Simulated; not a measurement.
**BO2: a trial structure relaxed**

Where does BO2 go from the start given, BeCl2 type (Ibam, No. 72)?

Program: an electronic-structure code. Level of theory: DFT PBE, scalar-relativistic, plane waves, PAW. These are calculated values, not measurements.

1 further run of the same task is left out (set aside as unsound or not needed).

### 1 The starting structure

It takes space group Ibam (No. 72, orthorhombic). The conventional cell has a = 3.836 Å, b = 7.118 Å, c = 3.794 Å, α = 90.00°, β = 90.00°, γ = 90.00°. Around B (site symmetry 222) lie 4 O at 1.47 Å. Around O (site symmetry m) lie 2 B at 1.47 Å.

Structure file:

```cif
data_structure
_symmetry_space_group_name_H-M 'P 1'
_symmetry_Int_Tables_number 1
_cell_length_a 4.4655
_cell_length_b 4.4655
_cell_length_c 4.4655
_cell_angle_alpha 129.131
_cell_angle_beta 74.321
_cell_angle_gamma 129.729
_cell_volume 51.78
loop_
_atom_site_label
_atom_site_type_symbol
_atom_site_fract_x
_atom_site_fract_y
_atom_site_fract_z
_atom_site_occupancy
B1 B 0.25000 0.25000 0.00000 1
B2 B 0.75000 0.75000 0.00000 1
O1 O 0.11171 0.20700 0.31871 1
O2 O 0.88829 0.79300 0.68129 1
O3 O 0.38829 0.70700 0.09529 1
O4 O 0.61171 0.29300 0.90471 1
```

### 2 Quick check of gap, pressure and forces

input.yaml reads:

```yaml
crystal:
  lattice:
    - [-1.9178424132, 3.5588042661, 1.896795136]
    - [1.9178424132, -3.5588042661, 1.896795136]
    - [1.9178424132, 3.5588042661, -1.896795136]
  atoms:
    - { symbol: B, position: [0.25, 0.25, 0.0] }
    - { symbol: B, position: [0.75, 0.75, 0.0] }
    - { symbol: O, position: [0.11171, 0.207, 0.31871] }
    - { symbol: O, position: [0.88829, 0.793, 0.68129] }
    - { symbol: O, position: [0.38829, 0.707, 0.09529] }
    - { symbol: O, position: [0.61171, 0.293, 0.90471] }
basis:
  ecutwfc: 420
kpoints:
  mp_grid: { grid: [6, 6, 6] }
hamiltonian:
  xc: pbe
scf:
  occupations: { method: gaussian, width: 0.1 }
  lower_state_search: "off"
output:
  forces: true
  stress: true
  eigenvalues: true
```

On the command line:

```sh
> dft run input.yaml --threads 1 --pin off --max-ram 2560MiB --backend cpu --events-out ev --progress --plain --runs-dir out
```

Log, shortened:

```text
[...]
SCF converged after 6 iterations
Free energy (F): -2579.164343 eV
[...]
E sigma→0 (E₀):  -2579.149486 eV
Entropy (-TS):   -0.029714 eV (-4.952 meV/atom)
Fermi energy:    3.054866 eV
[...]
--- Forces (eV/Å), atoms counted from 1 ---
  atom   1  B     -0.00000000     0.00000000     0.00000000
  atom   2  B      0.00000000    -0.00000000     0.00000000
  atom   3  O     -0.55008208    -0.84114229     0.00000000
  atom   4  O      0.55008208     0.84114229     0.00000000
  atom   5  O     -0.55008208     0.84114229     0.00000000
  atom   6  O      0.55008208    -0.84114229     0.00000000
[...]
--- Stress (GPa, compression-positive) ---
       -1.150049      -0.000000      -0.000000
       -0.000000      -0.156298       0.000000
       -0.000000       0.000000      24.766349
  P = ⅓ Tr σ = 7.8200 GPa (78.200 kbar)
--- Band table (eV; the first three rows and the last of 46) ---
  k-point 0: bands = ["-17.8421", "-15.2011", "-14.0018", "-13.9302", "-3.2643", "-2.4451", "-2.1802", "-1.3011", "-0.7536", "0.2505", "0.2790", "0.6833", "2.4844", "3.0040", "3.2340", "3.2460", "12.9402", "13.0204", "15.0674", "16.7474", "18.3121"]
[...]
```

It took 1.3 s on 1 thread of Intel Xeon 6975P-C (Granite Rapids), shared host; peak memory 0.35 GiB.

From the probe: pressure 7.8 GPa, largest force 1.01 eV/Å, gap on this mesh none (metal). Stress or forces are large, so a loose relaxation on a coarse mesh comes first.

### 3 Coarse relaxation

input.yaml reads:

```yaml
crystal:
  lattice:
    - [-1.9178424132, 3.5588042661, 1.896795136]
    - [1.9178424132, -3.5588042661, 1.896795136]
    - [1.9178424132, 3.5588042661, -1.896795136]
  atoms:
    - { symbol: B, position: [0.25, 0.25, 0.0] }
    - { symbol: B, position: [0.75, 0.75, 0.0] }
    - { symbol: O, position: [0.11171, 0.207, 0.31871], spin: 0.4 }
    - { symbol: O, position: [0.88829, 0.793, 0.68129], spin: 0.4 }
    - { symbol: O, position: [0.38829, 0.707, 0.09529], spin: 0.4 }
    - { symbol: O, position: [0.61171, 0.293, 0.90471], spin: 0.4 }
basis:
  ecutwfc: 420
kpoints:
  mp_grid: { grid: [6, 6, 6] }
hamiltonian:
  xc: pbe
scf:
  occupations: { method: gaussian, width: 0.1 }
  lower_state_search: "off"
output:
  forces: true
  stress: true
  eigenvalues: true
  populations: true
magnetization:
  spin_polarized: true
relax:
  adjacent_minimum: "off"
  f_tol: 0.04
  max_steps: 70
  cell: { stress_tol: 0.4 }
```

On the command line:

```sh
> dft run input.yaml --threads 1 --pin off --max-ram 2560MiB --backend cpu --events-out ev --progress --plain --runs-dir out
```

Log:

```text
Warning: RAYON_NUM_THREADS=1 ignored (pool sized by the plan → 1); use --threads N
Engine: dft, x86_64-unknown-linux-gnu
Pseudopotentials: kind: paw
Pseudopotential: B, paw, valence charge 3, recommended cutoff 420 eV (normal), B.paw
Pseudopotential: O, paw, valence charge 6, recommended cutoff 420 eV (normal), O.paw
Functional definition: PBE
  parameter kappa = 0.804
  parameter beta = 0.06672455060314922
  exchange = pbe_x(kappa = kappa, mu = beta*pi^2/3)
  correlation = pbe_c(beta = beta)
Crystal: 6 atoms, lattice volume = 51.784 Å³
Basis set: ecut = 420 eV, 1035 PW (Γ), exchange–correlation on 60×60×60 points (8 copies of the dense FFT grid, shifted against one another)
Bands: 22, of which v1, the nominal top of the filled ones, is band 15 counted from 1 (14 counted from 0)
Symmetry: 8 space group operations
Space group: Ibam (ITA 72), of the structure as read, at distance tolerance 3.7e-5 Å
Magnetic group: BNS 72.539 (UNI 637), of the structure as read, at distance tolerance 3.7e-5 Å
k-points: 46 of 216
Non-local potential: B, projectors of the file, l = 0: 2, l = 1: 2, l = 2: 1
Non-local potential: O, projectors of the file, l = 0: 2, l = 1: 2, l = 2: 1
PAW form: soft (Blöchl's): semilocal exchange-correlation on the pseudo side does not see the compensation charge
PAW one-centre angular grid: B, 110 points (default); XC on 64 Gauss nodes
PAW one-centre angular grid: O, 110 points (default); XC on 64 Gauss nodes
Initial density: superposition of atomic densities (chi_scale 0.1, normalization cell, long waves kept (reshape's long-wave potential 0.04 eV rms))
Starting moments: Σ|m| = 1.6 μB on 4 of 6 sites
Initial wavefunctions: pseudopotential atomic-orbital guess
Functional: x = pbe(κ = 0.804, μ = 0.2195149727645171), c = pbe(β = 0.06672455060314922)
SCF iter   1: F=—  HF=-2580.271246 eV  |F-HF|=—  |Δ(HF+E_count)|=         —  Δρ=5.26e-2 (↑4.29e-2 ↓5.26e-2)  dr2=3.13e0  dr2_m=1.24e-1  M=1.394 μB ∫|m|=1.455 μB  β_m=1.00  ethr=3.10e-3  ⟨swp⟩=6.1  Hψ=9429  notcnv=0
preconditioner: auto → Kerker (q_TF=auto, 2.491 Å⁻¹)  [metal: Δε(μ)=0.018 eV  Ē_g=18.529 eV  σ=0.100 eV  W_gap=0.10  n_scr=14 (ndim 8)  ℏωp=28.3 eV  f_vac=0.000  D(μ)=4.56/eV (n_scr^D=60)]
spin=Collinear: Kerker preconditioning applied to the charge; magnetization (m = ρ↑ − ρ↓) channel mixes plain (no charge-response kernel on spin).
SCF iter   2: F=—  HF=-2579.831693 eV  |F-HF|=—  |Δ(HF+E_count)|=   4.40e-1  Δρ=3.52e-2 (↑3.52e-2 ↓3.12e-2)  dr2=1.70e0  dr2_m=5.19e-2  M=1.691 μB ∫|m|=1.760 μB  β_m=1.00  ethr=3.10e-3  ⟨swp⟩=2.9  Hψ=4213  notcnv=0  defer=176
SCF iter   3: F=—  HF=-2579.331663 eV  |F-HF|=—  |Δ(HF+E_count)|=   5.00e-1  Δρ=1.53e-2 (↑1.16e-2 ↓1.53e-2)  dr2=2.10e-1  dr2_m=3.04e-2  M=1.975 μB ∫|m|=2.049 μB  β_m=1.00  ethr=3.10e-3  ⟨swp⟩=3.0  Hψ=3745  notcnv=0  defer=176
SCF iter   4: F=—  HF=-2579.325760 eV  |F-HF|=—  |Δ(HF+E_count)|=   5.90e-3  Δρ=4.24e-3 (↑4.24e-3 ↓3.24e-3)  dr2=1.67e-2  dr2_m=1.58e-3  M=2.000 μB ∫|m|=2.091 μB  β_m=1.00  ethr=6.99e-4  ⟨swp⟩=2.5  Hψ=3815  notcnv=0  defer=176
SCF iter   5: F=—  HF=-2579.351989 eV  |F-HF|=—  |Δ(HF+E_count)|=   2.62e-2  Δρ=3.05e-3 (↑3.05e-3 ↓2.61e-3)  dr2=7.11e-3  dr2_m=1.81e-4  M=2.000 μB ∫|m|=2.100 μB  β_m=0.30  ethr=5.58e-5  ⟨swp⟩=2.2  Hψ=3031  notcnv=0  defer=176
Mixer restart at iter 5: flushing history
spin-set hold released at iteration 5 (site moments contracting): the magnetisation degrees of freedom join the quasi-Newton model from the next iteration; the mixer history was flushed
SCF iter   6: F=—  HF=-2579.368624 eV  |F-HF|=—  |Δ(HF+E_count)|=   1.66e-2  Δρ=2.33e-3 (↑2.33e-3 ↓1.99e-3)  dr2=4.51e-3  dr2_m=1.80e-4  M=2.000 μB ∫|m|=2.103 μB  β_m=0.65  ethr=2.37e-5  ⟨swp⟩=1.0  Hψ=1877  notcnv=0  defer=176
SCF iter   7: F=—  HF=-2579.388747 eV  |F-HF|=—  |Δ(HF+E_count)|=   2.01e-2  Δρ=5.97e-4 (↑4.45e-4 ↓5.97e-4)  dr2=4.81e-4  dr2_m=4.07e-5  M=2.000 μB ∫|m|=2.110 μB  β_m=0.82  ethr=1.50e-5  ⟨swp⟩=2.0  Hψ=3305  notcnv=0  defer=176
SCF iter   8: F=—  HF=-2579.389151 eV  |F-HF|=—  |Δ(HF+E_count)|=   4.04e-4  Δρ=2.08e-4 (↑2.08e-4 ↓2.07e-4)  dr2=9.29e-5  dr2_m=2.56e-7  M=2.000 μB ∫|m|=2.111 μB  β_m=0.82  ethr=1.60e-6  ⟨swp⟩=2.1  Hψ=3003  notcnv=0  defer=176
SCF iter   9: F=—  HF=-2579.389187 eV  |F-HF|=—  |Δ(HF+E_count)|=   3.56e-5  Δρ=7.51e-5 (↑4.27e-5 ↓7.51e-5)  dr2=5.58e-6  dr2_m=8.01e-7  M=2.000 μB ∫|m|=2.111 μB  β_m=0.91  ethr=3.10e-7  ⟨swp⟩=2.1  Hψ=2942  notcnv=0  defer=176
SCF iter  10: F=—  HF=-2579.389189 eV  |F-HF|=—  |Δ(HF+E_count)|=   2.39e-6  Δρ=1.74e-5 (↑1.50e-5 ↓1.74e-5)  dr2=2.02e-7  dr2_m=7.00e-8  M=2.000 μB ∫|m|=2.111 μB  β_m=0.95  ethr=1.86e-8  ⟨swp⟩=2.0  Hψ=2948  notcnv=0  defer=176
iter 11 did not close the SCF: its close was put off until two iterations running show no level that it waits for move by more than its bar (scf_convergence_deferred on its scf_iter line)
SCF iter  11: F=-2579.389189 eV  HF=-2579.389189 eV  |F-HF|=1.02e-8  |Δ(HF+E_count)|=   1.23e-7  Δρ=2.80e-6 (↑2.22e-6 ↓2.80e-6)  dr2=8.54e-9  dr2_m=5.95e-10  M=2.000 μB ∫|m|=2.111 μB  β_m=0.98  ethr=3.33e-10  ⟨swp⟩=10.3  Hψ=9494  notcnv=0
iter 12 did not close the SCF: its close was put off until two iterations running show no level that it waits for move by more than its bar (scf_convergence_deferred on its scf_iter line)
SCF iter  12: F=-2579.389189 eV  HF=-2579.389189 eV  |F-HF|=3.87e-10  |Δ(HF+E_count)|=   1.11e-8  Δρ=5.52e-7 (↑4.10e-7 ↓5.52e-7)  dr2=3.36e-10  dr2_m=3.30e-11  M=2.000 μB ∫|m|=2.111 μB  β_m=0.99  ethr=2.85e-11  ⟨swp⟩=1.5  Hψ=5796  notcnv=0
SCF iter  13: F=-2579.389189 eV  HF=-2579.389189 eV  |F-HF|=7.73e-12  |Δ(HF+E_count)|=  4.56e-10  Δρ=9.04e-8 (↑9.04e-8 ↓8.50e-8)  dr2=1.94e-11  dr2_m=4.03e-13  M=2.000 μB ∫|m|=2.111 μB  ethr=1.12e-12  ⟨swp⟩=1.0  Hψ=5464  notcnv=0
SCF 1 converged in 13 iterations: F = -2579.389189 eV  dr2 = 1.94e-11
relax step   1: F+E_penalty+E_count = -2579.38918941 eV  Δ(F+E_penalty+E_count) = +0.000e0 eV  max|allowed force component| = 7.415e-1 eV/Å  Δτ_max = 0.0000 Å  P = +9.253 GPa  Ω = 51.784 Å³  (13 SCF iters, dr2 threshold 1.00e-7 eV, accepted)
[... from here on, the SCF cycles and remarks between the steps are left out ...]
relax step   2: F+E_penalty+E_count = -2579.71014393 eV  Δ(F+E_penalty+E_count) = -3.210e-1 eV  max|allowed force component| = 2.446e-1 eV/Å  Δτ_max = 0.0660 Å  P = +3.001 GPa  Ω = 57.318 Å³  energy of the carried Pulay correction = -3.169e-2 eV  (7 SCF iters, dr2 threshold 6.00e-7 eV, accepted)
relax step   3: F+E_penalty+E_count = -2579.82595446 eV  Δ(F+E_penalty+E_count) = -1.158e-1 eV  max|allowed force component| = 7.979e-2 eV/Å  Δτ_max = 0.0239 Å  P = +0.260 GPa  Ω = 58.628 Å³  energy of the carried Pulay correction = -3.873e-2 eV  (6 SCF iters, dr2 threshold 6.00e-7 eV, accepted)
relax step   4: F+E_penalty+E_count = -2579.82415408 eV  Δ(F+E_penalty+E_count) = +1.800e-3 eV  max|allowed force component| = 3.501e-1 eV/Å  Δτ_max = 0.0123 Å  P = +2.085 GPa  Ω = 55.982 Å³  energy of the carried Pulay correction = -2.433e-2 eV  (7 SCF iters, dr2 threshold 6.00e-7 eV, rejected (line search))
relax step   5: F+E_penalty+E_count = -2579.84836940 eV  Δ(F+E_penalty+E_count) = -2.241e-2 eV  max|allowed force component| = 1.606e-1 eV/Å  Δτ_max = 0.0124 Å  P = -2.176 GPa  Ω = 57.727 Å³  energy of the carried Pulay correction = -3.391e-2 eV  (10 SCF iters, accepted)
relax step   6: F+E_penalty+E_count = -2579.85589126 eV  Δ(F+E_penalty+E_count) = -7.522e-3 eV  max|allowed force component| = 5.602e-3 eV/Å  Δτ_max = 0.0054 Å  P = +0.008 GPa  Ω = 57.374 Å³  energy of the carried Pulay correction = -3.199e-2 eV  (6 SCF iters, dr2 threshold 6.00e-7 eV, accepted)
relax step   7: F+E_penalty+E_count = -2579.92915588 eV  Δ(F+E_penalty+E_count) = -7.326e-2 eV  max|allowed force component| = 1.163e-2 eV/Å  Δτ_max = 0.0000 Å  P = +1.854 GPa  Ω = 57.374 Å³  stress off target by 3.19e0 GPa  SCF on the basis re-selected at this cell (its energy is not comparable with the rows above)  (6 SCF iters)
relax step   8: F+E_penalty+E_count = -2579.93108508 eV  Δ(F+E_penalty+E_count) = -1.929e-3 eV  max|allowed force component| = 2.266e-2 eV/Å  Δτ_max = 0.0124 Å  P = +0.701 GPa  Ω = 58.602 Å³  energy of the carried Pulay correction = -7.497e-3 eV  (6 SCF iters, dr2 threshold 6.00e-7 eV, accepted)
relax step   9: F+E_penalty+E_count = -2579.92475348 eV  Δ(F+E_penalty+E_count) = +6.332e-3 eV  max|allowed force component| = 1.124e-2 eV/Å  Δτ_max = 0.0145 Å  P = +0.224 GPa  Ω = 60.009 Å³  energy of the carried Pulay correction = -1.763e-2 eV  (6 SCF iters, dr2 threshold 6.00e-7 eV, accepted)
relax step  10: F+E_penalty+E_count = -2579.94375805 eV  Δ(F+E_penalty+E_count) = -1.900e-2 eV  max|allowed force component| = 1.184e-2 eV/Å  Δτ_max = 0.0000 Å  P = +0.355 GPa  Ω = 60.009 Å³  stress off target by 3.82e-1 GPa  SCF on the basis re-selected at this cell (its energy is not comparable with the rows above)  (5 SCF iters)
basis re-selected at this cell: Δ(F+E_penalty+E_count) = -1.900e-2 eV, ΔP = +0.131 GPa vs the last step (what re-selecting the basis moved, of the pressure what is left beyond the Pulay correction that the steps carried, after the strain that the cell walked since its last selection, with what the two solves' SCF thresholds leave and, on support functions, any second-order correction that the steps lacked; it is no measure of the basis error at this ecutwfc). This SCF's stress stands 3.82e-1 GPa from its target on what of the cell is left free (relax.cell.stress_tol is 4.00e-1 GPa) and its largest allowed force component is 1.18e-2 eV/Å (relax.f_tol is 4.00e-2 eV/Å): within both
SCF converged after 5 iterations
Magnetization: 2.0000 μB (16.0000 up, 14.0000 down)
Absolute magnetization: 2.1149 μB (∫|ρ↑−ρ↓|, with the PAW one-centre terms)
Spin contamination: 0.0060 ħ² per cell (⟨S²⟩ above its minimum at these occupations)
Per-site moments (μB) at R_I (Å): [(-0.010995632893661761, 0.6094254988002934), (-0.010995632893661773, 0.6094254988002935), (0.36603449122570364, 0.6094254988002937), (0.3660344912257033, 0.6094254988002934), (0.36603449122570364, 0.6094254988002938), (0.3660344912257036, 0.6094254988002937)]
Free energy (F): -2579.943758 eV
Harris-Foulkes:  -2579.943758 eV  (|F-HF|=1.19e-10)
Internal energy: -2579.934687 eV  (E = F + TS)
E sigma→0 (E₀):  -2579.939223 eV
Entropy (-TS):   -0.009071 eV (-1.512 meV/atom)
Fermi energy:    1.858335 eV
--- Per-component energies (eV) ---
  E_band       = -164.520448
  E_kinetic    = 795.201914
  E_local      = -1822.831707  (includes V_loc(G=0)·N_el)
  E_nonlocal   = 215.934455
  E_hartree    = 621.163038
  E_xc         = -355.265843
  E_vxc        = -447.227018  (∫ρ·V_xc dr)
  E_paw        = -789.148634  (= ΣΔE_a)
  E_vpaw       = -147.934978  (= ΣTr[D̂ρ^β])
  E_aug_tail   = 0.009699  (compensation charges beyond the density's cutoff)
  E_ewald      = -1244.997609
  E_smearing   = -0.009071  (= −TS)
  E_closure    = 0.000000  (closes the sum)
  Σ components = -2579.943758   (vs F -2579.943758, Δ=0.00e0)
--- Forces (eV/Å), atoms counted from 1 ---
  atom   1  B      0.00000000     0.00000000     0.00000000
  atom   2  B     -0.00000000     0.00000000     0.00000000
  atom   3  O      0.00140698     0.01183588     0.00000000
  atom   4  O     -0.00140698    -0.01183588     0.00000000
  atom   5  O      0.00140698    -0.01183588     0.00000000
  atom   6  O     -0.00140698     0.01183588     0.00000000
  max |Σ_I F_I| component: 1.73e-18 eV/Å
--- Stress (GPa, compression-positive) ---
        0.325946       0.000000       0.000000
        0.000000       0.381750       0.000000
        0.000000       0.000000       0.357088
  P = ⅓ Tr σ = 0.3549 GPa (3.549 kbar)
--- Band table (eV; the first three rows and the last of 92) ---
  k-point 0 ↑: bands = ["-19.2572", "-17.4129", "-15.4249", "-15.3851", "-5.5963", "-3.6439", "-3.5495", "-2.8757", "-2.5057", "-1.4291", "-1.2624", "-0.7933", "-0.3752", "0.9574", "1.3425", "1.4081", "10.2509", "11.6457", "13.1177", "15.9962", "16.2469", "16.2963"]
  k-point 1 ↑: bands = ["-19.1979", "-17.4057", "-15.4986", "-15.4238", "-5.5735", "-3.6453", "-3.5209", "-2.8041", "-2.5840", "-1.5878", "-1.3974", "-0.4357", "-0.4117", "1.0439", "1.1662", "1.3698", "10.7370", "11.9602", "13.0902", "15.9754", "16.0872", "16.1645"]
  k-point 2 ↑: bands = ["-19.0709", "-17.3902", "-15.6629", "-15.4946", "-5.5218", "-3.8249", "-3.1875", "-2.8100", "-2.5855", "-1.8483", "-1.5435", "-0.4945", "0.0572", "0.5430", "1.3269", "1.4366", "11.7765", "12.7220", "13.0364", "15.7743", "15.8181", "15.9601"]
  k-point 45 ↓: bands = ["-18.4851", "-16.7744", "-14.9431", "-14.6268", "-5.6548", "-2.6698", "-2.3626", "-2.1850", "-2.1078", "-0.2546", "-0.1279", "0.0074", "0.4589", "0.9201", "2.0076", "2.2577", "12.1822", "12.5200", "12.9735", "14.3058", "15.7624", "16.0139"]
--- Relaxed structure (8 steps of the walk, 7 accepted, 2 SCFs on fresh bases) ---
  F+E_penalty+E_count = -2579.94375805 eV   max|allowed force component| = 1.184e-2 eV/Å   (the final SCF, on the basis selected at the relaxed cell)
  cell:  # Å, volume = 60.0089 Å³
    - [-1.93440796081451, 3.7377579217054477, 2.074895129065026]
    - [1.93440796081451, -3.7377579217054477, 2.074895129065026]
    - [1.93440796081451, 3.7377579217054477, -2.074895129065026]
  atoms:
    - { symbol: B, position: [0.25, 0.25, 3.509231696710697e-19] }
    - { symbol: B, position: [0.7500000000000001, 0.7500000000000001, 3.5092316967107013e-19] }
    - { symbol: O, position: [0.09933005146638338, 0.19256595288666653, 0.2918960043530499] }
    - { symbol: O, position: [0.9006699485336169, 0.8074340471133337, 0.7081039956469503] }
    - { symbol: O, position: [0.40066994853361665, 0.6925659528866666, 0.0932359014202832] }
    - { symbol: O, position: [0.5993300514663833, 0.3074340471133335, 0.906764098579717] }
--- Löwdin populations: 6 sites ---
  site symbol       q [e]    m [muB]
     0      B      2.3414    -0.0585
     1      B      2.3414    -0.0585
     2      O      6.2575     0.5306
     3      O      6.2575     0.5306
     4      O      6.2575     0.5306
     5      O      6.2575     0.5306
  spilling = 0.009567 (of n_electrons = 30.000000)
```

Wall time 32 s (1 thread of Intel Xeon 6975P-C (Granite Rapids), shared host); peak memory 0.42 GiB.

Relaxation path:

| step | energy from step 1 (eV/cell) | largest force component (eV/Å) | pressure (GPa) | volume (Å³) |
| --- | --- | --- | --- | --- |
| 1 | 0.0000 | 0.7415 | 9.25 | 51.78 |
| 2 | -0.3210 | 0.2446 | 3.00 | 57.32 |
| 3 | -0.4368 | 0.0798 | 0.26 | 58.63 |
| 4 | -0.4350 | 0.3501 | 2.09 | 55.98 |
| 5 | -0.4592 | 0.1606 | -2.18 | 57.73 |
| 6 | -0.4667 | 0.0056 | 0.01 | 57.37 |
| 7 | -0.5400 | 0.0116 | 1.85 | 57.37 |
| 8 | -0.5419 | 0.0227 | 0.70 | 58.60 |
| 9 | -0.5356 | 0.0112 | 0.22 | 60.01 |
| 10 | -0.5546 | 0.0118 | 0.35 | 60.01 |

Step 1 is the start. Steps 7, 10 each repeat the geometry before them on a plane-wave basis chosen anew, so the energy can jump there without any move. Step 4 was tried and not accepted. The walk judges its steps with a correction for the finite basis (Pulay term) that this column leaves out, so accepted steps can climb here and lower ones be refused.

Lengths and angles in the start's conventional setting:

|  | before | after | change |
| --- | --- | --- | --- |
| a (Å) | 3.836 | 3.869 | +0.9 % |
| b (Å) | 7.118 | 7.476 | +5.0 % |
| c (Å) | 3.794 | 4.150 | +9.4 % |
| volume (Å³/atom) | 8.63 | 10.00 | +15.9 % |
| shortest distance (Å) | 1.470 | 1.477 | +0.5 % |
| space group (0.01 Å) | Ibam | Ibam | same |

The end holds layers, chains or molecules that no bond joins, and this functional has no dispersion term, so the space between them comes out too large.

The run keeps the 8 symmetry operations of the start, so it could not have lowered the symmetry.

Per atom:

```
atom  moment in the atom's sphere (μB)  Löwdin electrons
  B1                             -0.01              2.34
  B2                             -0.01              2.34
  O3                              0.37              6.26
  O4                              0.37              6.26
  O5                              0.37              6.26
  O6                              0.37              6.26
```

The Löwdin counts miss 0.29 of the 30 electrons, which the atomic orbitals do not span, so they are no charges.

(Part 1 of 3 ends here.)
